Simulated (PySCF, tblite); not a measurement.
# C4H5BO2Se2: geometry, infrared bands and NMR shifts

What infrared bands and NMR shifts should C4H5BO2Se2 (`BOc1co[se]cc[se]1`) show?

Programs: tblite 0.8.0 and PySCF 2.14.0, with density-fitted response routines of our own. Each step states its level of theory. These are calculated values for one molecule in the gas phase, unless marked as measured. Atoms count from 0, in the outputs and in this text.

### 1 The starting structure

14 atoms, charge 0, multiplicity 1; geometry from: force field or distance geometry start.

Bonds of the start (Å): B0–O1 1.47, O1–C2 1.38, C2–C3 1.35, C3–O4 1.35, O4–Se5 1.87, Se5–C6 2.02, C6–C7 1.36, C7–Se8 2.06, Se8–C2 2.06, B0–H9 1.19, B0–H10 1.19, C3–H11 1.07, C6–H12 1.07, C7–H13 1.05.

### 2 Relaxing the molecule with GFN2-xTB

What the job is given:

```
{"job": {"kind": "relax", "xc": "GFN2-xTB", "basis": "xTB"}, "charge": 0, "multiplicity": 1}
B     -3.188400     0.455300    -0.280800
O     -1.962100     0.457800    -1.099700
C     -0.839100    -0.109500    -0.523100
C     -0.861000    -0.644600     0.717700
O      0.049200    -1.483500     1.248800
Se     1.902900    -1.230000     1.309600
C      3.087000     0.136800     0.406100
C      2.764600     0.504200    -0.862800
Se     0.938800    -0.155800    -1.555200
H     -3.935000     1.378600    -0.189500
H     -3.588500    -0.607000     0.071000
H     -1.695100    -0.370400     1.326000
H      3.932400     0.581400     0.885400
H      3.393600     1.086500    -1.475700
```

Started as:

```bash
> OMP_NUM_THREADS=1 python probes_run.py task.json out
```

This one command runs all jobs of the session in turn.

**Question.** This job is followed by: GFN2-xTB harmonic vibrations, gas phase; GIAO PBE0/pcSseg-1 NMR shielding, non-relativistic, gas phase. Predict these results of the whole session: strongest single infrared mode (GFN2-xTB); zero-point energy (GFN2-xTB); ¹³C shifts against TMS (PBE0/pcSseg-1); ¹H shifts against TMS (PBE0/pcSseg-1, means over atoms taken as alike); ¹¹B shifts against BF3·OEt2 (PBE0/pcSseg-1); ¹⁷O shifts against H2O (PBE0/pcSseg-1); ⁷⁷Se shifts against Me2Se (PBE0/pcSseg-1); surface potential, least and greatest.

The runs gave:

| quantity | value |
| --- | --- |
| strongest single infrared mode (GFN2-xTB) | 1305 cm⁻¹, 401 km/mol |
| zero-point energy (GFN2-xTB) | 50.8 kcal/mol |
| ¹³C shifts against TMS (PBE0/pcSseg-1) | 164.2, 157.9, 150.3, 133.9 ppm |
| ¹H shifts against TMS (PBE0/pcSseg-1, means over atoms taken as alike) | 8.24, 8.08, 7.06, 5.07 ppm |
| ¹¹B shifts against BF3·OEt2 (PBE0/pcSseg-1) | 44.6 ppm |
| ¹⁷O shifts against H2O (PBE0/pcSseg-1) | 250.6, 117.3 ppm |
| ⁷⁷Se shifts against Me2Se (PBE0/pcSseg-1) | 1979, 445 ppm |
| surface potential, least and greatest | -1.16 V and 1.44 V |

What this shows: Relaxing lowered the energy by 2.711 eV in 111 steps; the close pair that moved most is C7–Se8, from 2.061 to 1.890 Å. All 36 modes are real, so the xTB geometry is a minimum. The strongest single mode, at 1305 cm⁻¹, moves mainly B0 and O1. Unscaled tight-binding wavenumbers are off by several per cent, some by more. Its intensities can rank the bands wrongly. At PBE0/pcSseg-1: The widest tensor belongs to Se5: span 4921 ppm, with a paramagnetic part of -3216 ppm. By nearest atom (PBE0/pcSseg-1), the HOMO sits on Se5, Se8 about 30 % each; C3, C6 about 10 % each and the LUMO on Se5 47 %; O4 18 %. Spin-orbit coupling is left out, which matters for shieldings and couplings at and beside the heavy atoms.

Wall time with 14 atoms in the input: PBE0/pcSseg-1 NMR shielding in PySCF, 3.2 min, on one thread of Intel Xeon at 2.5 GHz. Time covers all that its run computed. The hosts were shared, so the times are rough.
